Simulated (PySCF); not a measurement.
# IrF₆ (-2): ligand-field states, part 2 of 3

PySCF 2.14.0. Atoms count from 0. Earlier steps stand in the parts before.

## Step 5: Ligand-field states: state-averaged CASSCF (polar angle and twist at [54.7356, 45]°) in water

Job settings and geometry (Å):

```
{"job": {"kind": "lf", "basis": {"metal": "x2c-TZVPall", "ligand": "x2c-SVPall"}, "nevpt": true, "solvent": "water", "reuse": true}, "charge": -2, "metal": "Ir", "open_shell": "d5"}
Ir     0.000000     0.000000     0.000000
F      1.452113    -0.601485     1.111400
F     -0.205155     1.558309     1.111400
F     -1.246958    -0.956824     1.111400
F      1.452113     0.601485    -1.111400
F     -1.246958     0.956824    -1.111400
F     -0.205155    -1.558309    -1.111400
```

Level: state-averaged CASSCF of the metal d shell, SC-NEVPT2 on the averaged canonical orbitals, state-interaction spin-orbit coupling.

The program printed:

```text
basis functions 165, electrons 133, active (5e, 5o)
start from the orbitals of the previous structure
stage 1: DIIS on the effective Fock matrix, level shift 0.30
cycle   1  E = -18421.0586085873  dE = -1.842e+04  max|g| = 2.683e+01
cycle   2  E = -18423.1818484284  dE = -2.123e+00  max|g| = 4.017e-01
cycle   3  E = -18423.3188719654  dE = -1.370e-01  max|g| = 1.017e-01
cycle   4  E = -18423.3335840508  dE = -1.471e-02  max|g| = 4.621e-02
cycle   5  E = -18423.3374542096  dE = -3.870e-03  max|g| = 2.108e-02
cycle   6  E = -18423.3380307339  dE = -5.765e-04  max|g| = 1.088e-02
cycle   7  E = -18423.3381847413  dE = -1.540e-04  max|g| = 5.436e-03
cycle   8  E = -18423.3382162986  dE = -3.156e-05  max|g| = 2.488e-03
cycle   9  E = -18423.3382226888  dE = -6.390e-06  max|g| = 1.059e-03
cycle  10  E = -18423.3382239927  dE = -1.304e-06  max|g| = 5.677e-04
cycle  11  E = -18423.3382243383  dE = -3.455e-07  max|g| = 3.007e-04
cycle  12  E = -18423.3382244013  dE = -6.309e-08  max|g| = 1.557e-04
cycle  13  E = -18423.3382244164  dE = -1.502e-08  max|g| = 7.832e-05
cycle  14  E = -18423.3382244202  dE = -3.813e-09  max|g| = 3.887e-05
cycle  15  E = -18423.3382244212  dE = -1.000e-09  max|g| = 1.911e-05
cycle  16  E = -18423.3382244215  dE = -2.910e-10  max|g| = 9.279e-06
converged average energy = -18423.3382244215

 mult deg   label        CASSCF/cm-1   NEVPT2/cm-1
   2   2   2E                  0.0           0.0
   2   1   2A1              1323.2        1533.9
   4   2   4E              18657.9       22769.3
   4   1   4A2             19268.2       23516.9
   4   2   4E              24654.8       27388.2
   4   1   4A1             25066.8       27862.2
   2   2   2E              28519.6       31717.8
   2   1   2A2             28887.1       32272.5
   2   1   2A2             29277.1       32593.0
   2   1   2A1             30798.1       33833.0
   2   2   2E              31156.9       34132.3
   2   2   2E              33330.8       36111.6
   6   1   6A1             27406.0       37775.0
   2   1   2A2             38116.7       39482.8
   2   2   2E              38284.1       39649.8
   2   2   2E              39704.3       40178.2
   2   1   2A1             39703.2       40210.7
   2   1   2A1             43156.2       43258.1
   2   2   2E              49353.6       50691.3
   4   1   4A1             47635.4       55176.2
   4   2   4E              48743.7       56035.3
   4   2   4E              51103.8       58136.6
   4   1   4A1             51217.1       58307.6
   4   2   4E              53359.1       58935.7
   2   1   2A1             57608.8       63993.5
   2   2   2E              59800.8       65608.8
   2   1   2A1             59874.2       65623.5
   4   1   4A2             63322.5       65857.7
   4   1   4A2             60761.4       66147.9
   4   2   4E              61294.9       66759.5
   2   2   2E              61818.0       66781.6
   2   2   2E              64268.4       68974.5
   2   1   2A2             64588.4       69100.6
   2   1   2A1             64686.5       69401.4
   2   2   2E              64970.7       69666.1
   2   1   2A2             66507.1       70199.8
   2   2   2E              67089.0       70548.2
   2   1   2A2             67201.3       70862.3
   2   1   2A1             69050.2       71804.9
   2   2   2E              69503.1       72091.7
   2   1   2A2             72666.8       76372.4
   2   2   2E              73435.2       77127.8
   2   2   2E              76378.0       78661.6
   2   1   2A1             76848.6       79063.5
   2   2   2E              78987.3       79391.3
   2   2   2E              88910.1       88852.3
   2   1   2A2             89538.1       89742.3
   2   1   2A1             92041.8       91990.7
   4   1   4A2             84284.3       92788.9
   2   2   2E              92673.3       92947.5
   4   2   4E              84557.8       93220.0
   4   1   4A1             90264.0       97230.3
   4   2   4E              90829.1       97952.8
   2   1   2A2             94657.2      100687.0
   2   2   2E              94960.6      101174.4
   2   1   2A2             94454.9      101960.4
   2   1   2A1             99862.7      104189.6
   2   2   2E             100202.7      104529.4
   2   2   2E              99524.4      104922.4
   2   1   2A1            103932.6      108645.5

spin-orbit levels / cm-1
      0.00  x2  2E 0.68 2A1 0.22 4E 0.04
   7247.81  x2  2E 0.93
   8166.12  x2  2A1 0.69 2E 0.23
  24825.09  x2  4E 0.57 4E 0.15 4A2 0.09
  25059.60  x2  4E 0.43 4A2 0.25 4E 0.07
  27547.18  x2  4E 0.61 4A2 0.17 6A1 0.09
  28469.38  x2  4E 0.74 4A2 0.08 4E 0.07
  28981.64  x2  4A2 0.47 4E 0.32 4E 0.08
  30018.10  x2  4A2 0.44 4E 0.39 4E 0.09
  32771.08  x2  4E 0.73 4E 0.10 4A1 0.05
  33220.07  x2  4E 0.67 4E 0.10 4A2 0.05
  33234.59  x2  4E 0.57 4E 0.11 2A1 0.07
  33443.73  x2  4A1 0.51 4E 0.18 2A2 0.12
  33573.60  x2  4A1 0.60 2E 0.12 4A2 0.10
  33603.01  x2  4E 0.57 4A1 0.17 4E 0.09
  35627.39  x2  2E 0.64 4A1 0.13 2E 0.07
  35928.17  x2  2E 0.28 2A2 0.18 4E 0.17
  37821.98  x2  2E 0.26 2A2 0.24 2A1 0.18
  39011.81  x2  2E 0.43 2A2 0.17 2A2 0.13
  41116.60  x2  2A1 0.31 4E 0.16 2A2 0.16
  41453.06  x2  2E 0.60 2E 0.11 4A1 0.07
  41531.12  x2  2E 0.33 2A1 0.16 2A1 0.16
  42885.39  x2  2E 0.46 2E 0.36 2E 0.03
  42984.27  x2  2E 0.68 2A1 0.05 6A1 0.05
  43611.60  x2  2A2 0.19 2E 0.16 2A1 0.14
  43964.30  x2  2E 0.30 2E 0.22 2E 0.17
  45564.76  x2  6A1 0.85 4E 0.05 4A2 0.04
  45667.82  x2  6A1 0.80 4E 0.06 4A2 0.05
  45700.43  x2  6A1 0.80 4E 0.09
  46485.50  x2  2E 0.39 2A2 0.30 2E 0.12
```

It took 18 s on 1 thread of Arm Neoverse V2, shared host; peak memory 0.45 GiB.

Warnings kept with the result: strongly covalent, metal-shell active space is small for this complex.

Key values:

| quantity | value |
| --- | --- |
| spin-orbit constant ζ | 4062 cm⁻¹ |

Powder susceptibility:

| T (K) | χT (cm³ K/mol) | μ(eff) |
| --- | --- | --- |
| 2 | 0.382 | 1.75 |
| 20 | 0.385 | 1.75 |
| 100 | 0.398 | 1.78 |
| 300 | 0.429 | 1.85 |

## Step 6: Ligand-field states: state-averaged CASSCF (polar angle and twist at [52, 30]°) in water

Job settings and geometry (Å):

```
{"job": {"kind": "lf", "basis": {"metal": "x2c-TZVPall", "ligand": "x2c-SVPall"}, "nevpt": true, "solvent": "water", "reuse": true}, "charge": -2, "metal": "Ir", "open_shell": "d5"}
Ir     0.000000     0.000000     0.000000
F      1.465233    -0.392608     1.185148
F     -0.392608     1.465233     1.185148
F     -1.072625    -1.072625     1.185148
F      1.465233     0.392608    -1.185148
F     -1.072625     1.072625    -1.185148
F     -0.392608    -1.465233    -1.185148
```

Method: state-averaged CASSCF of the metal d shell, SC-NEVPT2 on the averaged canonical orbitals, state-interaction spin-orbit coupling.

The program printed:

```text
basis functions 165, electrons 133, active (5e, 5o)
start from the orbitals of the previous structure
stage 1: DIIS on the effective Fock matrix, level shift 0.30
cycle   1  E = -18421.4129899211  dE = -1.842e+04  max|g| = 1.986e+01
cycle   2  E = -18423.2112862281  dE = -1.798e+00  max|g| = 3.326e-01
cycle   3  E = -18423.3208663113  dE = -1.096e-01  max|g| = 9.098e-02
cycle   4  E = -18423.3321575283  dE = -1.129e-02  max|g| = 4.171e-02
cycle   5  E = -18423.3345237122  dE = -2.366e-03  max|g| = 1.602e-02
cycle   6  E = -18423.3348714738  dE = -3.478e-04  max|g| = 8.382e-03
cycle   7  E = -18423.3349643827  dE = -9.291e-05  max|g| = 4.361e-03
cycle   8  E = -18423.3349819421  dE = -1.756e-05  max|g| = 2.050e-03
cycle   9  E = -18423.3349853008  dE = -3.359e-06  max|g| = 9.123e-04
cycle  10  E = -18423.3349859412  dE = -6.404e-07  max|g| = 3.754e-04
cycle  11  E = -18423.3349861047  dE = -1.635e-07  max|g| = 1.935e-04
cycle  12  E = -18423.3349861366  dE = -3.192e-08  max|g| = 1.031e-04
cycle  13  E = -18423.3349861442  dE = -7.592e-09  max|g| = 5.338e-05
cycle  14  E = -18423.3349861459  dE = -1.706e-09  max|g| = 2.765e-05
cycle  15  E = -18423.3349861464  dE = -4.293e-10  max|g| = 1.430e-05
cycle  16  E = -18423.3349861465  dE = -1.382e-10  max|g| = 7.005e-06
converged average energy = -18423.3349861465

 mult deg   label        CASSCF/cm-1   NEVPT2/cm-1
   2   2   2E                  0.0           0.0
   2   1   2A1              5205.4        5632.1
   4   2   4E              15101.7       18938.1
   4   1   4A2             17565.6       21840.6
   4   2   4E              21976.3       24718.3
   4   1   4A1             22084.9       25166.2
   2   2   2E              25577.2       28310.8
   2   1   2A2             25746.8       28886.1
   2   1   2A1             26666.8       29429.5
   2   2   2E              26964.4       29553.2
   2   1   2A2             27832.9       30731.2
   6   1   6A1             20940.1       31100.2
   2   2   2E              32831.7       34363.1
   2   2   2E              32282.4       34880.9
   2   1   2A1             35633.4       36489.0
   2   1   2A2             35438.4       36714.9
   2   2   2E              37514.4       37706.9
   2   1   2A1             39944.2       40190.0
   4   1   4A1             41315.8       48498.5
   4   2   4E              41955.0       48843.4
   2   2   2E              47288.1       49318.5
   4   2   4E              44069.6       50766.6
   4   2   4E              46368.5       51499.4
   4   1   4A1             45793.3       52221.0
   4   1   4A2             51867.4       57029.7
   2   1   2A1             51667.6       57349.7
   2   2   2E              53114.8       58510.0
   2   1   2A1             53462.7       58561.2
   4   1   4A2             56626.1       59143.6
   2   2   2E              54969.5       59345.9
   4   2   4E              55511.0       60838.3
   2   2   2E              56860.7       60885.7
   2   1   2A2             57478.1       61133.7
   2   1   2A2             57798.0       61572.4
   2   2   2E              58691.3       62860.4
   2   1   2A1             59864.5       63664.6
   2   2   2E              60697.0       63668.6
   2   1   2A1             61383.6       63712.1
   2   2   2E              61946.3       64090.6
   2   1   2A2             61363.3       65010.2
   2   1   2A2             63328.1       66986.8
   2   2   2E              67544.5       70191.7
   2   2   2E              68314.6       71307.9
   2   2   2E              72265.8       72537.3
   2   1   2A1             71330.3       73158.1
   2   2   2E              79441.0       79694.2
   2   1   2A1             81567.9       82026.2
   4   2   4E              73946.8       82127.5
   4   1   4A2             74898.0       82210.7
   4   1   4A1             79206.4       85443.0
   2   1   2A2             82944.4       87322.0
   4   2   4E              80617.1       87395.4
   2   1   2A2             86559.3       87712.6
   2   2   2E              85694.6       88920.2
   2   2   2E              84887.7       89313.1
   2   1   2A2             84196.1       90152.8
   2   2   2E              91102.7       92802.5
   2   1   2A1             87912.4       93011.3
   2   2   2E              89607.8       94233.8
   2   1   2A1             91295.7       94954.4

spin-orbit levels / cm-1
      0.00  x2  2E 0.80 2A1 0.08 4E 0.06
   7083.25  x2  2E 0.91 4E 0.04
  10573.59  x2  2A1 0.80 2E 0.09 4A2 0.03
  20608.38  x2  4E 0.60 4E 0.14 6A1 0.07
  21525.98  x2  4E 0.60 4A2 0.10 6A1 0.09
  23507.60  x2  4E 0.70 6A1 0.12 2E 0.05
  24005.19  x2  4E 0.84 4E 0.05
  26453.48  x2  4A2 0.60 4E 0.15 4A1 0.10
  27149.45  x2  4A2 0.66 4E 0.14 4E 0.06
  29058.62  x2  4E 0.80 4E 0.09 4A2 0.03
  29517.64  x2  4E 0.73 4E 0.06 2E 0.04
  29680.66  x2  4A1 0.53 2A2 0.14 4E 0.07
  29850.08  x2  4E 0.42 4A1 0.16 2E 0.08
  30361.87  x2  4A1 0.45 2E 0.20 2E 0.12
  31654.32  x2  2E 0.52 4A1 0.18 2E 0.15
  31753.28  x2  4E 0.60 2A1 0.12 2A2 0.09
  32949.17  x2  2E 0.34 4E 0.29 2A2 0.09
  33531.56  x2  2A2 0.34 2A1 0.26 2E 0.12
  35506.37  x2  2E 0.35 2A2 0.21 2E 0.18
  35958.74  x2  2E 0.50 4A1 0.12 2E 0.10
  36852.88  x2  2A1 0.32 2A2 0.19 4E 0.17
  37513.54  x2  2A2 0.27 2E 0.17 2A1 0.10
  38624.54  x2  6A1 0.67 4A2 0.08 4E 0.05
  38805.89  x2  6A1 0.69 4A2 0.08 4E 0.06
  39053.23  x2  6A1 0.79 4E 0.11 2E 0.03
  39330.46  x2  2E 0.40 2E 0.11 2E 0.08
  39785.59  x2  2E 0.57 2E 0.22 6A1 0.03
  41109.02  x2  2E 0.53 2A2 0.06 2E 0.06
  41805.12  x2  2E 0.48 2E 0.22 2E 0.10
  42831.10  x2  2A2 0.27 2E 0.17 2E 0.15
```

It took 17 s on 1 thread of Arm Neoverse V2, shared host; peak memory 0.45 GiB.

Warnings kept with the result: strongly covalent, metal-shell active space is small for this complex.

From this job:

| quantity | value |
| --- | --- |
| spin-orbit constant ζ | 3985 cm⁻¹ |

Powder susceptibility:

| T (K) | χT (cm³ K/mol) | μ(eff) |
| --- | --- | --- |
| 2 | 0.474 | 1.95 |
| 20 | 0.476 | 1.95 |
| 100 | 0.487 | 1.97 |
| 300 | 0.513 | 2.03 |

## Step 7: Ligand-field states: state-averaged CASSCF (polar angle and twist at [50, 15]°) in water

Job settings and geometry (Å):

```
{"job": {"kind": "lf", "basis": {"metal": "x2c-TZVPall", "ligand": "x2c-SVPall"}, "nevpt": true, "solvent": "water", "reuse": true}, "charge": -2, "metal": "Ir", "open_shell": "d5"}
Ir     0.000000     0.000000     0.000000
F      1.462020    -0.192479     1.237366
F     -0.564319     1.362386     1.237366
F     -0.897701    -1.169907     1.237366
F      1.462020     0.192479    -1.237366
F     -0.897701     1.169907    -1.237366
F     -0.564319    -1.362386    -1.237366
```

Method: state-averaged CASSCF of the metal d shell, SC-NEVPT2 on the averaged canonical orbitals, state-interaction spin-orbit coupling.

The program printed:

```text
basis functions 165, electrons 133, active (5e, 5o)
start from the orbitals of the previous structure
stage 1: DIIS on the effective Fock matrix, level shift 0.30
cycle   1  E = -18421.6478404463  dE = -1.842e+04  max|g| = 2.096e+01
cycle   2  E = -18423.2272069193  dE = -1.579e+00  max|g| = 2.573e-01
cycle   3  E = -18423.3205582080  dE = -9.335e-02  max|g| = 7.729e-02
cycle   4  E = -18423.3300956294  dE = -9.537e-03  max|g| = 3.444e-02
cycle   5  E = -18423.3318628420  dE = -1.767e-03  max|g| = 1.381e-02
cycle   6  E = -18423.3321388455  dE = -2.760e-04  max|g| = 7.492e-03
cycle   7  E = -18423.3322096125  dE = -7.077e-05  max|g| = 4.015e-03
cycle   8  E = -18423.3322221752  dE = -1.256e-05  max|g| = 1.935e-03
cycle   9  E = -18423.3322245870  dE = -2.412e-06  max|g| = 8.927e-04
cycle  10  E = -18423.3322250352  dE = -4.482e-07  max|g| = 3.784e-04
cycle  11  E = -18423.3322251423  dE = -1.071e-07  max|g| = 1.554e-04
cycle  12  E = -18423.3322251629  dE = -2.059e-08  max|g| = 7.175e-05
cycle  13  E = -18423.3322251676  dE = -4.791e-09  max|g| = 3.809e-05
cycle  14  E = -18423.3322251687  dE = -1.015e-09  max|g| = 2.011e-05
cycle  15  E = -18423.3322251689  dE = -2.838e-10  max|g| = 1.033e-05
cycle  16  E = -18423.3322251690  dE = -7.640e-11  max|g| = 5.231e-06
converged average energy = -18423.3322251690

 mult deg   label        CASSCF/cm-1   NEVPT2/cm-1
   2   2   2E                  0.0           0.0
   2   1   2A1             10827.4       11193.6
   4   2   4E              10364.8       14024.6
   4   1   4A2             15835.9       20192.3
   4   1   4A1             18082.5       21814.4
   4   2   4E              19142.8       21999.9
   2   2   2E              21090.2       23419.8
   6   1   6A1             13657.7       23830.6
   2   1   2A1             21424.5       24016.2
   2   2   2E              22065.9       24265.2
   2   1   2A2             21540.7       24270.5
   2   2   2E              24956.8       26879.6
   2   1   2A2             26382.8       28827.1
   2   1   2A1             29637.9       31241.5
   2   2   2E              31765.2       34121.6
   2   1   2A2             33277.4       34615.9
   2   2   2E              34796.0       34812.1
   2   1   2A1             36035.2       36712.1
   4   2   4E              34022.8       40556.0
   4   1   4A1             34121.7       41258.7
   4   2   4E              36043.5       42771.5
   4   2   4E              38256.7       43161.4
   4   1   4A1             40105.8       45769.2
   4   1   4A2             40919.5       46398.8
   2   2   2E              46792.5       50047.3
   2   2   2E              44503.0       50121.5
   2   1   2A1             45498.8       50398.1
   2   1   2A1             45811.9       50797.4
   2   2   2E              47112.6       51161.3
   2   1   2A2             46711.9       51528.7
   2   1   2A2             49081.9       51850.3
   4   1   4A2             49187.1       51859.8
   2   2   2E              48647.2       52069.1
   2   1   2A1             49791.2       52810.6
   2   2   2E              51623.8       53525.2
   4   2   4E              49455.0       54985.7
   2   2   2E              52021.8       56043.9
   2   1   2A2             52068.1       56230.0
   2   2   2E              54287.6       56830.1
   2   1   2A1             55489.2       57750.4
   2   1   2A2             55132.8       58879.5
   2   2   2E              57008.9       58981.5
   2   2   2E              65466.3       65602.5
   2   2   2E              62654.9       65753.8
   2   1   2A1             65123.0       66464.8
   2   2   2E              69627.5       70096.5
   4   2   4E              62523.0       70466.6
   4   1   4A2             65217.6       71466.1
   2   1   2A1             70912.2       72711.3
   4   1   4A1             66954.0       72840.8
   4   2   4E              69901.0       76659.3
   2   1   2A2             80053.0       77845.0
   2   1   2A2             73064.1       79436.4
   2   2   2E              74321.7       79721.2
   2   1   2A2             74691.7       80144.6
   2   1   2A1             74514.1       80234.0
   2   1   2A1             77703.4       80607.3
   2   2   2E              79892.1       81495.6
   2   2   2E              76342.0       82275.3
   2   2   2E              80271.0       83249.8

spin-orbit levels / cm-1
      0.00  x2  2E 0.83 4E 0.08
   7485.95  x2  2E 0.87 4E 0.05
  14593.39  x2  2A1 0.44 4E 0.31 4A2 0.05
  16208.96  x2  4E 0.40 2A1 0.33 4E 0.07
  17055.58  x2  4E 0.67 6A1 0.11 2E 0.08
  18697.76  x2  4E 0.66 6A1 0.15 2E 0.06
  18933.82  x2  4E 0.79 4E 0.05 6A1 0.04
  24744.16  x2  4A2 0.59 4A1 0.18 4E 0.06
  24869.35  x2  4A2 0.57 4E 0.10 6A1 0.08
  25385.45  x2  4E 0.75 4E 0.11 4A2 0.06
  25888.44  x2  4E 0.69 2E 0.08 2E 0.04
  25968.39  x2  4A1 0.44 2A2 0.12 2A1 0.09
  26470.56  x2  2E 0.37 2E 0.22 4A1 0.21
  26493.69  x2  4E 0.21 4A1 0.20 2A2 0.10
  27627.78  x2  2E 0.41 2E 0.18 2E 0.12
  28152.10  x2  2A1 0.32 2A2 0.28 2E 0.10
  29790.32  x2  4E 0.53 2E 0.12 2A1 0.08
  29945.11  x2  2E 0.26 2A2 0.25 4E 0.17
  29972.73  x2  4A1 0.35 2E 0.23 6A1 0.23
  30343.31  x2  2E 0.34 2E 0.21 2A2 0.08
  31052.85  x2  6A1 0.54 4E 0.12 4A2 0.06
  32030.19  x2  6A1 0.51 4A2 0.18 4A1 0.09
  32840.78  x2  6A1 0.76 4E 0.17
  33365.06  x2  4E 0.28 2A2 0.14 2A1 0.12
  34096.64  x2  4E 0.31 2A2 0.19 2A1 0.10
  35412.82  x2  2E 0.52 2E 0.18 2A2 0.10
  36468.79  x2  2E 0.46 2E 0.17 2E 0.17
  37531.51  x2  2E 0.35 2E 0.22 2E 0.14
  38556.35  x2  2A1 0.34 2A2 0.19 2E 0.09
  40257.12  x2  2E 0.50 2E 0.17 4E 0.06
```

Run time: 17 s. Hardware: 1 thread of Arm Neoverse V2, shared host; peak memory 0.45 GiB.

Warnings kept with the result: strongly covalent, metal-shell active space is small for this complex.

In short:

| quantity | value |
| --- | --- |
| spin-orbit constant ζ | 3915 cm⁻¹ |

Powder susceptibility:

| T (K) | χT (cm³ K/mol) | μ(eff) |
| --- | --- | --- |
| 2 | 0.646 | 2.27 |
| 20 | 0.648 | 2.28 |
| 100 | 0.657 | 2.29 |
| 300 | 0.678 | 2.33 |

(Continued in part 3 of 3.)
